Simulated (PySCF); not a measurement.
# CsP (triplet): changing the method, part 3 of 3

PySCF 2.14.0; each run moves one setting of the base script, with the edits that it forces. The steps go on from the part before.

## 7. Population analysis

Variant 5 changes step after the SCF: mp2 → analyze.

Contents of input.py:

```python
from pyscf import gto, scf

mol = gto.M(
    atom='Cs 0 0 0; P 0 0 3.27',
    basis='def2-tzvp',
    ecp={'Cs': 'def2-tzvp'},
    charge=0,
    spin=2,
    verbose=4,
)
mf = scf.UHF(mol)
mf.kernel()
mf.mulliken_pop()
mf.dip_moment()
print('orbital energies (hartree):', [e[max(0, n-3):n+3].round(4) for e, n in zip(mf.mo_energy, mol.nelec)])
```

Started as:

```bash
OMP_NUM_THREADS=1 python input.py
```

Output:

```text
PySCF version 2.14.0

[INPUT] verbose = 4
[INPUT] num. atoms = 2
[INPUT] num. electrons = 24
[INPUT] charge = 0
[INPUT] spin (= nelec alpha-beta = 2S) = 2
[INPUT] symmetry False subgroup None
[INPUT] Mole.unit = angstrom
[INPUT] Symbol           X                Y                Z      unit          X                Y                Z       unit  Magmom
[INPUT]  1 Cs     0.000000000000   0.000000000000   0.000000000000 AA    0.000000000000   0.000000000000   0.000000000000 Bohr   0.0
[INPUT]  2 P      0.000000000000   0.000000000000   3.270000000000 AA    0.000000000000   0.000000000000   6.179404427328 Bohr   0.0

nuclear repulsion = 21.8467655884404
number of shells = 24
number of NR pGTOs = 103
number of NR cGTOs = 66
basis = def2-tzvp
ecp = {'Cs': 'def2-tzvp'}

******** <class 'pyscf.scf.uhf.UHF'> ********
method = UHF
initial guess = minao
damping factor = 0
level_shift factor = 0
DIIS = <class 'pyscf.scf.diis.CDIIS'>
diis_start_cycle = 1
diis_space = 8
diis_damp = 0
SCF conv_tol = 1e-09
SCF conv_tol_grad = None
SCF max_cycles = 50
direct_scf = True
direct_scf_tol = 1e-13
number electrons alpha = 13  beta = 11
Set gradient conv threshold to 3.16228e-05
init E= -356.884787608259
[... the frontier-level lines of each cycle are left out ...]

cycle= 1 E= -360.552638574789  delta_E= -3.67  |g|= 0.24  |ddm|= 1.45
cycle= 2 E= -360.57333622663  delta_E= -0.0207  |g|= 0.0433  |ddm|= 0.334
cycle= 3 E= -360.575082685144  delta_E= -0.00175  |g|= 0.0164  |ddm|= 0.0777
cycle= 4 E= -360.575378037856  delta_E= -0.000295  |g|= 0.00582  |ddm|= 0.026
cycle= 5 E= -360.57544607588  delta_E= -6.8e-05  |g|= 0.00106  |ddm|= 0.0172
cycle= 6 E= -360.575448965309  delta_E= -2.89e-06  |g|= 0.000372  |ddm|= 0.00367
cycle= 7 E= -360.575449405734  delta_E= -4.4e-07  |g|= 9.97e-05  |ddm|= 0.00173
cycle= 8 E= -360.575449441445  delta_E= -3.57e-08  |g|= 2.79e-05  |ddm|= 0.000555
cycle= 9 E= -360.575449444269  delta_E= -2.82e-09  |g|= 1.31e-05  |ddm|= 0.00015
cycle= 10 E= -360.575449445044  delta_E= -7.75e-10  |g|= 5.88e-06  |ddm|= 9.2e-05
Extra cycle  E= -360.575449445153  delta_E= -1.09e-10  |g|= 4.26e-06  |ddm|= 2.32e-05
converged SCF energy = -360.575449445153  <S^2> = 2.0159805  2S+1 = 3.0106348
 ** Mulliken pop       alpha | beta **
pop of  0 Cs 5s       -0.15735 | -0.15836
pop of  0 Cs 6s        0.76803 | 0.77183
pop of  0 Cs 7s        0.38837 | 0.38768
pop of  0 Cs 8s        0.04814 | 0.07841
pop of  0 Cs 9s       -0.00704 | -0.01348
pop of  0 Cs 5px       0.89638 | 0.89598
pop of  0 Cs 5py       0.89638 | 0.89598
pop of  0 Cs 5pz       0.89780 | 0.89598
pop of  0 Cs 6px       0.10413 | 0.10395
pop of  0 Cs 6py       0.10413 | 0.10395
pop of  0 Cs 6pz       0.09604 | 0.10021
pop of  0 Cs 7px       0.00724 | -0.00020
pop of  0 Cs 7py       0.00724 | -0.00020
pop of  0 Cs 7pz       0.00459 | 0.00700
pop of  0 Cs 5dxy      0.00000 | 0.00000
pop of  0 Cs 5dyz      0.00256 | 0.00020
pop of  0 Cs 5dz^2     0.01701 | 0.02396
pop of  0 Cs 5dxz      0.00256 | 0.00020
pop of  0 Cs 5dx2-y2    0.00000 | 0.00000
pop of  0 Cs 6dxy      0.00000 | 0.00000
pop of  0 Cs 6dyz      0.01504 | 0.00010
pop of  0 Cs 6dz^2     0.01401 | 0.02303
pop of  0 Cs 6dxz      0.01504 | 0.00010
pop of  0 Cs 6dx2-y2    0.00000 | 0.00000
pop of  0 Cs 7dxy      0.00000 | 0.00000
pop of  0 Cs 7dyz      0.00551 | -0.00001
pop of  0 Cs 7dz^2     0.00523 | 0.00785
pop of  0 Cs 7dxz      0.00551 | -0.00001
pop of  0 Cs 7dx2-y2    0.00000 | 0.00000
pop of  1 P 1s        1.00313 | 1.00311
pop of  1 P 2s        0.26821 | 0.26731
pop of  1 P 3s        0.71567 | 0.71753
pop of  1 P 4s        0.51184 | 0.51449
pop of  1 P 5s        0.48816 | 0.46432
pop of  1 P 2px       0.70210 | 0.67914
pop of  1 P 2py       0.70210 | 0.67914
pop of  1 P 2pz       0.70148 | 0.69980
pop of  1 P 3px       0.27753 | 0.29416
pop of  1 P 3py       0.27753 | 0.29416
pop of  1 P 3pz       0.27847 | 0.28000
pop of  1 P 4px       0.15034 | 0.02822
pop of  1 P 4py       0.15034 | 0.02822
pop of  1 P 4pz       0.14274 | 0.13785
pop of  1 P 5px       0.44497 | -0.00168
pop of  1 P 5py       0.44497 | -0.00168
pop of  1 P 5pz       0.40337 | 0.37310
pop of  1 P 6px       0.39230 | 0.00013
pop of  1 P 6py       0.39230 | 0.00013
pop of  1 P 6pz       0.40871 | 0.41199
pop of  1 P 3dxy      0.00000 | 0.00000
pop of  1 P 3dyz      0.00010 | 0.00001
pop of  1 P 3dz^2     0.00078 | 0.00119
pop of  1 P 3dxz      0.00010 | 0.00001
pop of  1 P 3dx2-y2    0.00000 | 0.00000
pop of  1 P 4dxy      0.00000 | 0.00000
pop of  1 P 4dyz      0.00168 | -0.00001
pop of  1 P 4dz^2     0.00237 | 0.00502
pop of  1 P 4dxz      0.00168 | -0.00001
pop of  1 P 4dx2-y2    0.00000 | 0.00000
pop of  1 P 4f-3      0.00000 | 0.00000
pop of  1 P 4f-2      0.00000 | 0.00000
pop of  1 P 4f-1      0.00012 | 0.00000
pop of  1 P 4f+0      0.00025 | 0.00017
pop of  1 P 4f+1      0.00012 | 0.00000
pop of  1 P 4f+2      0.00000 | 0.00000
pop of  1 P 4f+3      0.00000 | 0.00000
In total            13.00000 | 11.00000
 ** Mulliken atomic charges   ( Nelec_alpha | Nelec_beta ) **
charge of  0Cs =      0.73932  (     4.13652      4.12417 )
charge of  1P =     -0.73932  (     8.86348      6.87583 )
Dipole moment(X, Y, Z, Debye): -0.00000, -0.00000, -11.56209
orbital energies (hartree): [array([-0.2719, -0.2719, -0.2211, -0.0071,  0.0199,  0.0199]), array([-0.6736, -0.5035, -0.1896, -0.0069,  0.0195,  0.0195])]
```

It took 1.2 s on 1 thread of Arm Neoverse V1, shared host.

This run: E(SCF) = -360.575449 Eh (no change), 10 cycles, ⟨S²⟩ = 2.016, μ = 11.56 D.

## 8. RHF

Variant 6 changes SCF type: UHF → RHF.

Contents of input.py:

```python
from pyscf import gto, scf, mp

mol = gto.M(
    atom='Cs 0 0 0; P 0 0 3.27',
    basis='def2-tzvp',
    ecp={'Cs': 'def2-tzvp'},
    charge=0,
    spin=2,
    verbose=4,
)
mf = scf.RHF(mol)
mf.kernel()
mp.MP2(mf, frozen=5).kernel()
mf.dip_moment()
print('orbital energies (hartree):', mf.mo_energy[..., max(0, mol.nelec[1]-3):mol.nelec[0]+3].round(4))
```

Started as:

```bash
OMP_NUM_THREADS=1 python input.py
```

Output:

```text
PySCF version 2.14.0

[INPUT] verbose = 4
[INPUT] num. atoms = 2
[INPUT] num. electrons = 24
[INPUT] charge = 0
[INPUT] spin (= nelec alpha-beta = 2S) = 2
[INPUT] symmetry False subgroup None
[INPUT] Mole.unit = angstrom
[INPUT] Symbol           X                Y                Z      unit          X                Y                Z       unit  Magmom
[INPUT]  1 Cs     0.000000000000   0.000000000000   0.000000000000 AA    0.000000000000   0.000000000000   0.000000000000 Bohr   0.0
[INPUT]  2 P      0.000000000000   0.000000000000   3.270000000000 AA    0.000000000000   0.000000000000   6.179404427328 Bohr   0.0

nuclear repulsion = 21.8467655884404
number of shells = 24
number of NR pGTOs = 103
number of NR cGTOs = 66
basis = def2-tzvp
ecp = {'Cs': 'def2-tzvp'}

******** <class 'pyscf.scf.rohf.ROHF'> ********
method = ROHF
initial guess = minao
damping factor = 0
level_shift factor = 0
DIIS = <class 'pyscf.scf.diis.CDIIS'>
diis_start_cycle = 1
diis_space = 8
diis_damp = 0
SCF conv_tol = 1e-09
SCF conv_tol_grad = None
SCF max_cycles = 50
direct_scf = True
direct_scf_tol = 1e-13
num. doubly occ = 11  num. singly occ = 2
Set gradient conv threshold to 3.16228e-05
init E= -356.884787608259
  HOMO = -0.264404438545597  LUMO = -0.13841250086768  gap/eV = 3.42842
cycle= 1 E= -360.552638574788  delta_E= -3.67  |g|= 0.325  |ddm|= 1.45
  HOMO = -0.0490103791061123  LUMO = -0.00745951452691074  gap/eV = 1.13066
cycle= 2 E= -360.569084847239  delta_E= -0.0164  |g|= 0.0511  |ddm|= 0.33
  HOMO = -0.0700640075863738  LUMO = -0.00691424476093161  gap/eV = 1.71839
cycle= 3 E= -360.570226890342  delta_E= -0.00114  |g|= 0.0199  |ddm|= 0.0895
  HOMO = -0.0630881009944259  LUMO = -0.00709522148849473  gap/eV = 1.52364
cycle= 4 E= -360.570444751766  delta_E= -0.000218  |g|= 0.00393  |ddm|= 0.0374
  HOMO = -0.0641793938802603  LUMO = -0.00707717822597331  gap/eV = 1.55383
cycle= 5 E= -360.570460358342  delta_E= -1.56e-05  |g|= 0.003  |ddm|= 0.0224
  HOMO = -0.0633990841941479  LUMO = -0.00710975448081186  gap/eV = 1.53171
cycle= 6 E= -360.570482982092  delta_E= -2.26e-05  |g|= 0.00122  |ddm|= 0.0158
  HOMO = -0.0631046182172907  LUMO = -0.00713458568933234  gap/eV = 1.52302
cycle= 7 E= -360.570488368667  delta_E= -5.39e-06  |g|= 0.000587  |ddm|= 0.0073
  HOMO = -0.0631571751186949  LUMO = -0.00716600486232721  gap/eV = 1.52360
cycle= 8 E= -360.570489562669  delta_E= -1.19e-06  |g|= 0.000138  |ddm|= 0.00291
  HOMO = -0.0630942509407956  LUMO = -0.00718109290115621  gap/eV = 1.52147
cycle= 9 E= -360.570489624396  delta_E= -6.17e-08  |g|= 3.06e-05  |ddm|= 0.000852
  HOMO = -0.0631048015218262  LUMO = -0.00718059294055706  gap/eV = 1.52178
cycle= 10 E= -360.570489625071  delta_E= -6.75e-10  |g|= 9.93e-06  |ddm|= 0.000106
  HOMO = -0.0631062283103131  LUMO = -0.0071815842039662  gap/eV = 1.52179
Extra cycle  E= -360.570489625208  delta_E= -1.37e-10  |g|= 6.48e-06  |ddm|= 7.19e-05
converged SCF energy = -360.570489625208

WARN: RMP2 method does not support ROHF method. ROHF object is converted to UHF object and UMP2 method is called.

******** <class 'pyscf.mp.ump2.UMP2'> ********
nocc = (np.int64(8), np.int64(6)), nmo = (61, 61)
frozen orbitals 5
E(UMP2) = -360.780959472086  E_corr = -0.210469846878471
E(SCS-UMP2) = -360.774991088666  E_corr = -0.2045014634588
E_corr(same-spin) = -0.0554565609177295
E_corr(oppo-spin) = -0.155013285960742
Dipole moment(X, Y, Z, Debye): -0.00000,  0.00000, -11.61517
orbital energies (hartree): [-0.677  -0.5839 -0.2057 -0.0631 -0.0631 -0.0072  0.0198  0.0198]
```

Wall time 1.5 s (1 thread of Arm Neoverse V1, shared host).

This run: E(SCF) = -360.570490 Eh (+0.1350 eV from the base), 10 cycles, E(MP2) − E(SCF) = -0.21047 Eh, μ = 11.62 D (of the SCF density).

On these ROHF orbitals the MP2 class gives a UMP2 expression without the singles term, not ROMP2.

## 9. Side by side

The summary covers parts 1 to 3.

```csv
run,E(SCF) (hartree),from base (eV),cycles,"gap, α spin (eV)",SCF dipole (D),after the SCF
base,-360.575449,0,10,5.82,11.56,"MP2 correlation -5.639 eV, core frozen"
frozen orbitals 6,-360.575449,0.0000,10,5.82,11.56,"MP2 correlation -5.317 eV, core frozen"
SCF alone,-360.575449,0.0000,10,5.82,11.56,n/a
pw91 (UKS),-361.463996,not comparable,11,1.61,8.70,n/a
geometry optimisation,-360.575449,0.0000,10,5.82,n/a,"bond 3.408 Å, -0.025 eV"
population analysis,-360.575449,0.0000,10,5.82,11.56,n/a
RHF,-360.570490,+0.1350,10,n/a,11.62,"MP2 correlation -5.727 eV, core frozen"
```

SCF columns refer to the geometry typed in the script.

Wall time on 1 thread of Arm Neoverse V1, shared host, start-up included: base 1.6 s; frozen orbitals 6 1.5 s; SCF alone 1.2 s; pw91 (UKS) 4.1 s; geometry optimisation 11 s; population analysis 1.2 s; RHF 1.5 s.

What this shows: Total energies of different functionals can't be compared with each other; differences within one functional can. The dearest run is “geometry optimisation”, at 11 s against 1.6 s.
